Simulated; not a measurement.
**C: one candidate of a structure search**

The task: take a trial cell of C to zero force and stress.

Method: DFT PBE, scalar-relativistic, plane waves, PAW.

### 1 The starting structure

Symmetry: P4/mmm, No. 123, tetragonal system. The conventional cell has a = 2.067 Å, b = 2.067 Å, c = 2.514 Å, α = 90.00°, β = 90.00°, γ = 90.00°. C (site symmetry 4/mmm) is surrounded by 4 C at 2.07 Å.

As a file:

```cif
data_structure
_symmetry_space_group_name_H-M 'P4/mmm'
_symmetry_Int_Tables_number 123
_cell_length_a 2.0668
_cell_length_b 2.0668
_cell_length_c 2.5144
_cell_angle_alpha 90.000
_cell_angle_beta 90.000
_cell_angle_gamma 90.000
_cell_volume 10.74
loop_
_atom_site_label
_atom_site_type_symbol
_atom_site_symmetry_multiplicity
_atom_site_Wyckoff_symbol
_atom_site_fract_x
_atom_site_fract_y
_atom_site_fract_z
_atom_site_occupancy
C1 C 1 c 0.50000 0.50000 0.00000 1
```

Recipe of the guess: random cell by space group and Wyckoff sites (P4/mmm, No. 123). The dimensions are guesses.

### 2 Probe: one point on a coarse mesh

Contents of input.yaml:

```yaml
crystal:
  lattice:
    - [2.0668345, 0.0, 0.0]
    - [0.0, 2.0668345, 0.0]
    - [0.0, 0.0, 2.51442336]
  atoms:
    - { symbol: C, position: [0.5, 0.5, 0.0] }
basis:
  ecutwfc: 420
kpoints:
  mp_grid: { grid: [8, 8, 6] }
hamiltonian:
  xc: pbe
scf:
  occupations: { method: gaussian, width: 0.1 }
  lower_state_search: "off"
output:
  forces: true
  stress: true
  eigenvalues: true
```

The run is started by

```bash
dft run input.yaml --threads 1 --pin off --max-ram 2560MiB --backend cpu --events-out ev --progress --plain --runs-dir out
```

Log, shortened:

```text
Warning: RAYON_NUM_THREADS=1 ignored (pool sized by the plan → 1); use --threads N
[...]
Pseudopotentials: kind: paw
Pseudopotential: C, paw, valence charge 4, recommended cutoff 420 eV (normal), C.paw
Functional definition: PBE
[...]
Crystal: 1 atoms, lattice volume = 10.741 Å³
Basis set: ecut = 420 eV, 221 PW (Γ), exchange–correlation on 30×30×36 points (8 copies of the dense FFT grid, shifted against one another)
Bands: 6, of which v1, the nominal top of the filled ones, is band 2 counted from 1 (1 counted from 0)
Symmetry: 16 space group operations
Space group: P4/mmm (ITA 123), of the structure as read, at distance tolerance 2.2e-5 Å
k-points: 60 of 384
[...]
SCF iter   1: F=—  HF=-246.878181 eV  |F-HF|=—  |Δ(HF+E_count)|=         —  Δρ=7.21e-3  dr2=2.48e-3  ethr=1.77e-3  ⟨swp⟩=4.9  Hψ=2775  notcnv=0
[...]
SCF iter   6: F=-246.877804 eV  HF=-246.877804 eV  |F-HF|=3.23e-11  |Δ(HF+E_count)|=   4.24e-9  Δρ=1.26e-6  dr2=1.25e-10  ethr=3.74e-10  ⟨swp⟩=1.4  Hψ=1106  notcnv=0
[...]
SCF converged after 6 iterations
Free energy (F): -246.877804 eV
[...]
E sigma→0 (E₀):  -246.877247 eV
Entropy (-TS):   -0.001112 eV (-1.112 meV/atom)
Fermi energy:    4.826798 eV
[...]
--- Forces (eV/Å), atoms counted from 1 ---
  atom   1  C      0.00000000     0.00000000     0.00000000
[...]
--- Stress (GPa, compression-positive) ---
      -63.339171       0.000000       0.000000
        0.000000     -63.339171       0.000000
        0.000000       0.000000     -22.577241
  P = ⅓ Tr σ = -49.7519 GPa (-497.519 kbar)
--- Band table (eV; the first three rows and the last of 60) ---
  k-point 0: bands = ["-9.9160", "6.3939", "11.7115", "11.7115", "17.8176", "27.6126"]
[...]
```

Wall time 1.2 s (1 thread of Intel Xeon at 2.50GHz (Skylake/Cascade Lake), shared host); peak memory 0.26 GiB.

From the probe: pressure -49.8 GPa, largest force 0.00 eV/Å, gap on this mesh none (metal). A cheap, loose relaxation comes first.

### 3 Spin check on a coarse mesh

Changes to input.yaml since step 2:

```diff
@@ -6,3 +6,3 @@
   atoms:
-    - { symbol: C, position: [0.5, 0.5, 0.0] }
+    - { symbol: C, position: [0.5, 0.5, 0.0], spin: 1.0 }
 basis:
@@ -20 +20,4 @@
   eigenvalues: true
+  populations: true
+magnetization:
+  spin_polarized: true
```

The run is started by

```bash
dft run input.yaml --threads 1 --pin off --max-ram 2560MiB --backend cpu --events-out ev --progress --plain --runs-dir out
```

Log, shortened:

```text
[...]
SCF converged after 14 iterations
Magnetization: 0.0000 μB (2.0000 up, 2.0000 down)
Absolute magnetization: 0.0000 μB (∫|ρ↑−ρ↓|, with the PAW one-centre terms)
Spin contamination: 0.0000 ħ² per cell (⟨S²⟩ above its minimum at these occupations)
Per-site moments (μB) at R_I (Å): [(4.0019711491513844e-8, 0.8525692312500002)]
Free energy (F): -246.877804 eV
[...]
E sigma→0 (E₀):  -246.877247 eV
[...]
      -63.339191       0.000000       0.000000
        0.000000     -63.339191       0.000000
        0.000000       0.000000     -22.577278
  P = ⅓ Tr σ = -49.7519 GPa (-497.519 kbar)
--- Band table (eV; the first three rows and the last of 120) ---
  k-point 0 ↑: bands = ["-9.9160", "6.3939", "11.7115", "11.7115", "17.8176", "27.6126", "27.9230"]
[...]
--- Löwdin populations: 1 site ---
  site symbol       q [e]    m [muB]
     0      C      3.9897     0.0000
  spilling = 0.002572 (of n_electrons = 4.000000)
```

Wall time 3.1 s (1 thread of Intel Xeon at 2.50GHz (Skylake/Cascade Lake), shared host); peak memory 0.26 GiB.

By site:

```
atom  Löwdin electrons
  C1              3.99
```

The same cell is solved with trial moments on C. The largest site moment that stays is 0.00 μB and the cell's total 0.00 μB. The workflow keeps spin only above 0.25 μB on a site, so the next run goes without spin.

### 4 Coarse relaxation

Changes to input.yaml since step 3:

```diff
@@ -6,3 +6,3 @@
   atoms:
-    - { symbol: C, position: [0.5, 0.5, 0.0], spin: 1.0 }
+    - { symbol: C, position: [0.5, 0.5, 0.0] }
 basis:
@@ -20,4 +20,6 @@
   eigenvalues: true
-  populations: true
-magnetization:
-  spin_polarized: true
+relax:
+  adjacent_minimum: "off"
+  f_tol: 0.04
+  max_steps: 70
+  cell: { stress_tol: 0.4 }
```

The run is started by

```bash
dft run input.yaml --threads 1 --pin off --max-ram 2560MiB --backend cpu --events-out ev --progress --plain --runs-dir out
```

Log:

```text
Warning: RAYON_NUM_THREADS=1 ignored (pool sized by the plan → 1); use --threads N
Engine: dft, x86_64-unknown-linux-gnu
[... 3 set-up lines as earlier in the session ...]
  parameter kappa = 0.804
  parameter beta = 0.06672455060314922
  exchange = pbe_x(kappa = kappa, mu = beta*pi^2/3)
  correlation = pbe_c(beta = beta)
Crystal: 1 atoms, lattice volume = 10.741 Å³
Basis set: ecut = 420 eV, 221 PW (Γ), exchange–correlation on 30×30×36 points (8 copies of the dense FFT grid, shifted against one another)
Bands: 6, of which v1, the nominal top of the filled ones, is band 2 counted from 1 (1 counted from 0)
[... 2 set-up lines as earlier in the session ...]
k-points: 60 of 384
Non-local potential: C, projectors of the file, l = 0: 2, l = 1: 2, l = 2: 1
PAW form: soft (Blöchl's): semilocal exchange-correlation on the pseudo side does not see the compensation charge
PAW one-centre angular grid: C, 110 points (default); XC on 64 Gauss nodes
Initial density: superposition of atomic densities (neutral atoms: chi_scale 0, normalization atom), corrected by the library's trained network
Initial wavefunctions: pseudopotential atomic-orbital guess
Functional: x = pbe(κ = 0.804, μ = 0.2195149727645171), c = pbe(β = 0.06672455060314922)
SCF iter   1: F=—  HF=-246.878181 eV  |F-HF|=—  |Δ(HF+E_count)|=         —  Δρ=7.21e-3  dr2=2.48e-3  ethr=1.77e-3  ⟨swp⟩=4.9  Hψ=2775  notcnv=0
preconditioner: auto → none  [insulator: Δε(μ)=0.156 eV  Ē_g=17.231 eV  σ=0.100 eV  W_gap=0.72  n_scr=0 (ndim 8)  ℏωp=22.7 eV  f_vac=0.000  D(μ)=0.21/eV (n_scr^D=0)  ε∞_Penn≈2.7]
SCF iter   2: F=—  HF=-246.877744 eV  |F-HF|=—  |Δ(HF+E_count)|=   4.37e-4  Δρ=3.24e-3  dr2=4.31e-4  ethr=6.19e-5  ⟨swp⟩=1.0  Hψ=840  notcnv=0
SCF iter   3: F=—  HF=-246.877807 eV  |F-HF|=—  |Δ(HF+E_count)|=   6.26e-5  Δρ=3.67e-4  dr2=6.00e-6  ethr=1.08e-5  ⟨swp⟩=1.9  Hψ=420  notcnv=0
SCF iter   4: F=—  HF=-246.877803 eV  |F-HF|=—  |Δ(HF+E_count)|=   3.30e-6  Δρ=7.89e-5  dr2=2.08e-7  ethr=1.50e-7  ⟨swp⟩=2.0  Hψ=473  notcnv=0
iter 5 did not close the SCF: its close was put off for the readings that it lacked (scf_convergence_deferred on its scf_iter line)
SCF iter   5: F=-246.877804 eV  HF=-246.877804 eV  |F-HF|=6.41e-9  |Δ(HF+E_count)|=   3.99e-7  Δρ=1.41e-5  dr2=1.50e-8  ethr=5.19e-9  ⟨swp⟩=2.3  Hψ=470  notcnv=0
SCF iter   6: F=-246.877804 eV  HF=-246.877804 eV  |F-HF|=3.23e-11  |Δ(HF+E_count)|=   4.24e-9  Δρ=1.26e-6  dr2=1.25e-10  ethr=3.74e-10  ⟨swp⟩=1.4  Hψ=1106  notcnv=0
SCF 1 converged in 6 iterations: F = -246.877804 eV  dr2 = 1.25e-10
relax step   1: F+E_penalty+E_count = -246.87780360 eV  Δ(F+E_penalty+E_count) = +0.000e0 eV  max|allowed force component| = 0.000e0 eV/Å  Δτ_max = 0.0000 Å  P = -49.752 GPa  Ω = 10.741 Å³  (6 SCF iters, dr2 threshold 1.00e-7 eV, accepted)
Crystal: 1 atoms, lattice volume = 9.494 Å³
Basis set: ecut = 420 eV, 205 PW (Γ), exchange–correlation on 30×30×36 points (8 copies of the dense FFT grid, shifted against one another)
Initial density: handed on by an earlier stage of this run
Initial wavefunctions: those handed on with the density
iter 1 solved again at ethr=2.01e-4 eV; its pass at ethr=3.10e-3 eV (dr2=8.04e-3 eV) is discarded
SCF iter   1: F=—  HF=-247.334302 eV  |F-HF|=—  |Δ(HF+E_count)|=         —  Δρ=1.04e-2  dr2=8.21e-3  ethr=2.01e-4  ⟨swp⟩=1.0  Hψ=3728  notcnv=0
preconditioner: auto → none  [insulator: Δε(μ)=0.251 eV  Ē_g=18.582 eV  σ=0.100 eV  W_gap=0.72  n_scr=0 (ndim 8)  ℏωp=24.1 eV  f_vac=0.000  D(μ)=0.19/eV (n_scr^D=0)  ε∞_Penn≈2.7]
SCF iter   2: F=—  HF=-247.332053 eV  |F-HF|=—  |Δ(HF+E_count)|=   2.25e-3  Δρ=4.31e-3  dr2=1.18e-3  ethr=2.01e-4  ⟨swp⟩=1.1  Hψ=368  notcnv=0
SCF iter   3: F=—  HF=-247.331852 eV  |F-HF|=—  |Δ(HF+E_count)|=   2.01e-4  Δρ=4.55e-4  dr2=6.91e-6  ethr=2.95e-5  ⟨swp⟩=1.7  Hψ=440  notcnv=0
SCF iter   4: F=—  HF=-247.331859 eV  |F-HF|=—  |Δ(HF+E_count)|=   7.01e-6  Δρ=3.90e-5  dr2=6.96e-8  ethr=2.50e-9  ⟨swp⟩=3.7  Hψ=2131  notcnv=0
SCF iter   5: F=-247.331859 eV  HF=-247.331859 eV  |F-HF|=3.05e-10  |Δ(HF+E_count)|=   8.75e-8  Δρ=1.50e-6  dr2=1.10e-10  ethr=1.74e-9  ⟨swp⟩=2.0  Hψ=1130  notcnv=0
SCF 2 converged in 5 iterations: F = -247.331859 eV  dr2 = 1.10e-10
relax step   2: F+E_penalty+E_count = -247.33185919 eV  Δ(F+E_penalty+E_count) = -4.541e-1 eV  max|allowed force component| = 0.000e0 eV/Å  Δτ_max = 0.0000 Å  P = -52.272 GPa  Ω = 9.494 Å³  energy of the carried Pulay correction = +2.907e-3 eV  (5 SCF iters, dr2 threshold 1.00e-7 eV, accepted)
Crystal: 1 atoms, lattice volume = 8.478 Å³
Basis set: ecut = 420 eV, 157 PW (Γ), exchange–correlation on 30×30×36 points (8 copies of the dense FFT grid, shifted against one another)
iter 1 solved again at ethr=3.22e-4 eV; its pass at ethr=3.10e-3 eV (dr2=1.29e-2 eV) is discarded
SCF iter   1: F=—  HF=-247.756745 eV  |F-HF|=—  |Δ(HF+E_count)|=         —  Δρ=1.39e-2  dr2=1.32e-2  ethr=3.22e-4  ⟨swp⟩=1.0  Hψ=3780  notcnv=0
preconditioner: auto → none  [insulator: Δε(μ)=0.215 eV  Ē_g=20.022 eV  σ=0.100 eV  W_gap=0.74  n_scr=0 (ndim 8)  ℏωp=25.5 eV  f_vac=0.000  D(μ)=0.20/eV (n_scr^D=0)  ε∞_Penn≈2.6]
SCF iter   2: F=—  HF=-247.752663 eV  |F-HF|=—  |Δ(HF+E_count)|=   4.08e-3  Δρ=5.49e-3  dr2=1.71e-3  ethr=3.22e-4  ⟨swp⟩=1.2  Hψ=371  notcnv=0
SCF iter   3: F=—  HF=-247.752277 eV  |F-HF|=—  |Δ(HF+E_count)|=   3.86e-4  Δρ=6.11e-4  dr2=1.02e-5  ethr=4.29e-5  ⟨swp⟩=1.7  Hψ=430  notcnv=0
SCF iter   4: F=—  HF=-247.752290 eV  |F-HF|=—  |Δ(HF+E_count)|=   1.21e-5  Δρ=4.07e-5  dr2=7.03e-8  ethr=2.50e-9  ⟨swp⟩=4.0  Hψ=2184  notcnv=0
SCF iter   5: F=-247.752290 eV  HF=-247.752290 eV  |F-HF|=2.25e-10  |Δ(HF+E_count)|=   6.26e-8  Δρ=1.71e-6  dr2=1.48e-10  ethr=1.76e-9  ⟨swp⟩=2.1  Hψ=1124  notcnv=0
SCF 3 converged in 5 iterations: F = -247.752290 eV  dr2 = 1.48e-10
relax step   3: F+E_penalty+E_count = -247.75228959 eV  Δ(F+E_penalty+E_count) = -4.204e-1 eV  max|allowed force component| = 0.000e0 eV/Å  Δτ_max = 0.0000 Å  P = -51.236 GPa  Ω = 8.478 Å³  energy of the carried Pulay correction = +5.555e-3 eV  (5 SCF iters, dr2 threshold 1.00e-7 eV, accepted)
[... from here on, the SCF cycles and remarks between the steps are left out ...]
relax step   4: F+E_penalty+E_count = -248.09952711 eV  Δ(F+E_penalty+E_count) = -3.472e-1 eV  max|allowed force component| = 0.000e0 eV/Å  Δτ_max = 0.0000 Å  P = -36.241 GPa  Ω = 7.540 Å³  energy of the carried Pulay correction = +8.260e-3 eV  (5 SCF iters, dr2 threshold 1.00e-7 eV, accepted)
relax step   5: F+E_penalty+E_count = -248.24269084 eV  Δ(F+E_penalty+E_count) = -1.432e-1 eV  max|allowed force component| = 0.000e0 eV/Å  Δτ_max = 0.0000 Å  P = -3.980 GPa  Ω = 6.576 Å³  energy of the carried Pulay correction = +1.135e-2 eV  (5 SCF iters, dr2 threshold 1.00e-7 eV, accepted)
relax step   6: F+E_penalty+E_count = -248.25430486 eV  Δ(F+E_penalty+E_count) = -1.161e-2 eV  max|allowed force component| = 0.000e0 eV/Å  Δτ_max = 0.0000 Å  P = +3.756 GPa  Ω = 6.251 Å³  energy of the carried Pulay correction = +1.248e-2 eV  (5 SCF iters, dr2 threshold 1.00e-7 eV, accepted)
relax step   7: F+E_penalty+E_count = -248.23023609 eV  Δ(F+E_penalty+E_count) = +2.407e-2 eV  max|allowed force component| = 0.000e0 eV/Å  Δτ_max = 0.0000 Å  P = +1.019 GPa  Ω = 6.055 Å³  energy of the carried Pulay correction = +1.318e-2 eV  (5 SCF iters, dr2 threshold 1.00e-7 eV, rejected (line search))
relax step   8: F+E_penalty+E_count = -248.25515795 eV  Δ(F+E_penalty+E_count) = -8.531e-4 eV  max|allowed force component| = 0.000e0 eV/Å  Δτ_max = 0.0000 Å  P = -0.069 GPa  Ω = 6.293 Å³  energy of the carried Pulay correction = +1.233e-2 eV  (6 SCF iters, accepted)
relax step   9: F+E_penalty+E_count = -248.25517538 eV  Δ(F+E_penalty+E_count) = -1.743e-5 eV  max|allowed force component| = 0.000e0 eV/Å  Δτ_max = 0.0000 Å  P = -0.048 GPa  Ω = 6.307 Å³  energy of the carried Pulay correction = +1.228e-2 eV  (3 SCF iters, dr2 threshold 1.00e-7 eV, accepted)
relax step  10: F+E_penalty+E_count = -248.25182483 eV  Δ(F+E_penalty+E_count) = +3.351e-3 eV  max|allowed force component| = 0.000e0 eV/Å  Δτ_max = 0.0000 Å  P = -0.604 GPa  Ω = 6.307 Å³  stress off target by 8.02e-1 GPa  SCF on the basis re-selected at this cell (its energy is not comparable with the rows above)  (5 SCF iters)
relax step  11: F+E_penalty+E_count = -248.25195767 eV  Δ(F+E_penalty+E_count) = -1.328e-4 eV  max|allowed force component| = 0.000e0 eV/Å  Δτ_max = 0.0000 Å  P = +0.042 GPa  Ω = 6.288 Å³  energy of the carried Pulay correction = +9.306e-5 eV  (3 SCF iters, dr2 threshold 1.00e-7 eV, accepted)
iter 1 solved again at ethr=1.44e-7 eV; its pass at ethr=3.10e-3 eV (dr2=5.77e-6 eV) is discarded
SCF iter   1: F=—  HF=-248.251897 eV  |F-HF|=—  |Δ(HF+E_count)|=         —  Δρ=2.73e-5  dr2=1.23e-8  ethr=1.44e-7  ⟨swp⟩=2.1  Hψ=3814  notcnv=0
preconditioner: auto → none  [insulator: Δε(μ)=0.303 eV  Ē_g=24.282 eV  σ=0.100 eV  W_gap=0.90  n_scr=0 (ndim 8)  ℏωp=29.6 eV  f_vac=0.000  D(μ)=0.15/eV (n_scr^D=0)  ε∞_Penn≈2.5]
SCF iter   2: F=—  HF=-248.251903 eV  |F-HF|=—  |Δ(HF+E_count)|=   6.91e-6  Δρ=1.42e-5  dr2=3.37e-9  ethr=3.06e-10  ⟨swp⟩=2.2  Hψ=459  notcnv=0
SCF iter   3: F=-248.251903 eV  HF=-248.251903 eV  |F-HF|=1.17e-11  |Δ(HF+E_count)|=   7.09e-9  Δρ=5.18e-7  dr2=3.45e-12  ethr=1.60e-11  ⟨swp⟩=2.5  Hψ=1134  notcnv=0
SCF 12 converged in 3 iterations: F = -248.251903 eV  dr2 = 3.45e-12
relax step  12: F+E_penalty+E_count = -248.25190343 eV  Δ(F+E_penalty+E_count) = +5.424e-5 eV  max|allowed force component| = 0.000e0 eV/Å  Δτ_max = 0.0000 Å  P = +0.025 GPa  Ω = 6.288 Å³  stress off target by 3.75e-2 GPa  SCF on the basis re-selected at this cell (its energy is not comparable with the rows above)  (3 SCF iters)
basis re-selected at this cell: Δ(F+E_penalty+E_count) = +5.424e-5 eV, ΔP = -0.017 GPa vs the last step (what re-selecting the basis moved, of the pressure what is left beyond the Pulay correction that the steps carried, after the strain that the cell walked since its last selection, with what the two solves' SCF thresholds leave and, on support functions, any second-order correction that the steps lacked; it is no measure of the basis error at this ecutwfc). This SCF's stress stands 3.75e-2 GPa from its target on what of the cell is left free (relax.cell.stress_tol is 4.00e-1 GPa) and its largest allowed force component is 0.00e0 eV/Å (relax.f_tol is 4.00e-2 eV/Å): within both
SCF converged after 3 iterations
Free energy (F): -248.251903 eV
Harris-Foulkes:  -248.251903 eV  (|F-HF|=1.17e-11)
Internal energy: -248.251148 eV  (E = F + TS)
E sigma→0 (E₀):  -248.251526 eV
Entropy (-TS):   -0.000755 eV (-0.755 meV/atom)
Fermi energy:    11.546218 eV
--- Per-component energies (eV) ---
  E_band       = 15.570087
  E_kinetic    = 85.931822
  E_local      = -54.811582  (includes V_loc(G=0)·N_el)
  E_nonlocal   = 27.262348
  E_hartree    = 10.771196
  E_xc         = -47.511671
  E_vxc        = -58.903410  (∫ρ·V_xc dr)
  E_paw        = -98.270251  (= ΣΔE_a)
  E_vpaw       = -5.451491  (= ΣTr[D̂ρ^β])
  E_aug_tail   = 0.000004  (compensation charges beyond the density's cutoff)
  E_ewald      = -171.623014
  E_smearing   = -0.000755  (= −TS)
  E_closure    = -0.000000  (closes the sum)
  Σ components = -248.251903   (vs F -248.251903, Δ=0.00e0)
--- Forces (eV/Å), atoms counted from 1 ---
  atom   1  C      0.00000000     0.00000000     0.00000000
  max |Σ_I F_I| component: 7.89e-31 eV/Å
--- Stress (GPa, compression-positive) ---
        0.037502       0.000000       0.000000
        0.000000       0.037502       0.000000
        0.000000       0.000000       0.000873
  P = ⅓ Tr σ = 0.0253 GPa (0.253 kbar)
--- Band table (eV; the first three rows and the last of 60) ---
  k-point 0: bands = ["-8.5961", "12.0356", "25.0821", "25.6189", "25.6189", "43.2582"]
  k-point 1: bands = ["-7.9859", "8.7581", "25.7914", "25.7914", "29.3304", "43.8002"]
  k-point 2: bands = ["-6.3161", "3.8265", "26.1559", "26.1559", "36.2419", "45.1304"]
  k-point 59: bands = ["9.5834", "9.5834", "16.5346", "19.9089", "27.3986", "31.9160"]
--- Relaxed structure (10 steps of the walk, 9 accepted, 2 SCFs on fresh bases) ---
  F+E_penalty+E_count = -248.25190343 eV   max|allowed force component| = 0.000e0 eV/Å   (the final SCF, on the basis selected at the relaxed cell)
  cell:  # Å, volume = 6.2879 Å³
    - [1.6731649250492915, -1.6969905976155423e-33, 0.0]
    - [-1.6969905976155423e-33, 1.6731649250492915, 0.0]
    - [0.0, 0.0, 2.2460839125660907]
  atoms:
    - { symbol: C, position: [0.5, 0.5, 0.0] }
```

Run time: 12 s. Hardware: 1 thread of Intel Xeon at 2.50GHz (Skylake/Cascade Lake), shared host; peak memory 0.28 GiB.

The steps of the relaxation:

```
step  energy from step 1 (eV/cell)  largest force component (eV/Å)  pressure (GPa)  volume (Å³)
   1                        0.0000                          0.0000          -49.75        10.74
   2                       -0.4541                          0.0000          -52.27         9.49
   3                       -0.8745                          0.0000          -51.24         8.48
   4                       -1.2217                          0.0000          -36.24         7.54
   5                       -1.3649                          0.0000           -3.98         6.58
   6                       -1.3765                          0.0000            3.76         6.25
   7                       -1.3524                          0.0000            1.02         6.06
   8                       -1.3774                          0.0000           -0.07         6.29
   9                       -1.3774                          0.0000           -0.05         6.31
  10                       -1.3740                          0.0000           -0.60         6.31
  11                       -1.3742                          0.0000            0.04         6.29
  12                       -1.3741                          0.0000            0.03         6.29
```

Step 1 is the start. Steps 10, 12 each repeat the geometry before them on a plane-wave basis chosen anew, so the energy can jump there without any move. Step 7 was tried and not accepted.

|  | before | after | change |
| --- | --- | --- | --- |
| a (Å) | 2.067 | 1.673 | -19.0 % |
| b (Å) | 2.067 | 1.673 | -19.0 % |
| c (Å) | 2.514 | 2.246 | -10.7 % |
| volume (Å³/atom) | 10.74 | 6.29 | -41.5 % |
| shortest distance (Å) | 2.067 | 1.673 | -19.0 % |
| space group (0.01 Å) | P4/mmm | P4/mmm | same |

The run keeps the 16 symmetry operations of the start, so it could not have lowered the symmetry.

### 5 Spin check on a coarse mesh

Contents of input.yaml:

```yaml
crystal:
  lattice:
    - [1.673164925, 0.0, 0.0]
    - [0.0, 1.673164925, 0.0]
    - [0.0, 0.0, 2.2460839126]
  atoms:
    - { symbol: C, position: [0.5, 0.5, 0.0], spin: 1.0 }
basis:
  ecutwfc: 420
kpoints:
  mp_grid: { grid: [10, 10, 8] }
hamiltonian:
  xc: pbe
scf:
  occupations: { method: gaussian, width: 0.1 }
  lower_state_search: "off"
output:
  forces: true
  stress: true
  eigenvalues: true
  populations: true
magnetization:
  spin_polarized: true
```

The run is started by

```bash
dft run input.yaml --threads 1 --pin off --max-ram 2560MiB --backend cpu --events-out ev --progress --plain --runs-dir out
```

Log, shortened:

```text
[...]
SCF converged after 16 iterations
Magnetization: 0.0000 μB (2.0000 up, 2.0000 down)
Absolute magnetization: 0.0000 μB (∫|ρ↑−ρ↓|, with the PAW one-centre terms)
Spin contamination: 0.0000 ħ² per cell (⟨S²⟩ above its minimum at these occupations)
Per-site moments (μB) at R_I (Å): [(4.119878687330091e-8, 0.6901805315625)]
Free energy (F): -248.197911 eV
[...]
E sigma→0 (E₀):  -248.196438 eV
[...]
      -11.313968       0.000000       0.000000
        0.000000     -11.313968       0.000000
        0.000000       0.000000       1.811388
  P = ⅓ Tr σ = -6.9388 GPa (-69.388 kbar)
--- Band table (eV; the first three rows and the last of 210) ---
  k-point 0 ↑: bands = ["-8.6682", "12.0006", "25.1042", "25.4908", "25.4908", "43.1533", "49.1542"]
[...]
--- Löwdin populations: 1 site ---
  site symbol       q [e]    m [muB]
     0      C      3.9797     0.0000
  spilling = 0.005083 (of n_electrons = 4.000000)
```

Wall time 4.9 s (1 thread of Intel Xeon at 2.50GHz (Skylake/Cascade Lake), shared host); peak memory 0.26 GiB.

By site:

```
atom  Löwdin electrons
  C1              3.98
```

The same cell is solved with trial moments on C. The largest site moment that stays is 0.00 μB and the cell's total 0.00 μB. The workflow keeps spin only above 0.25 μB on a site, so the next run goes without spin.

[end of part 1 of 3]
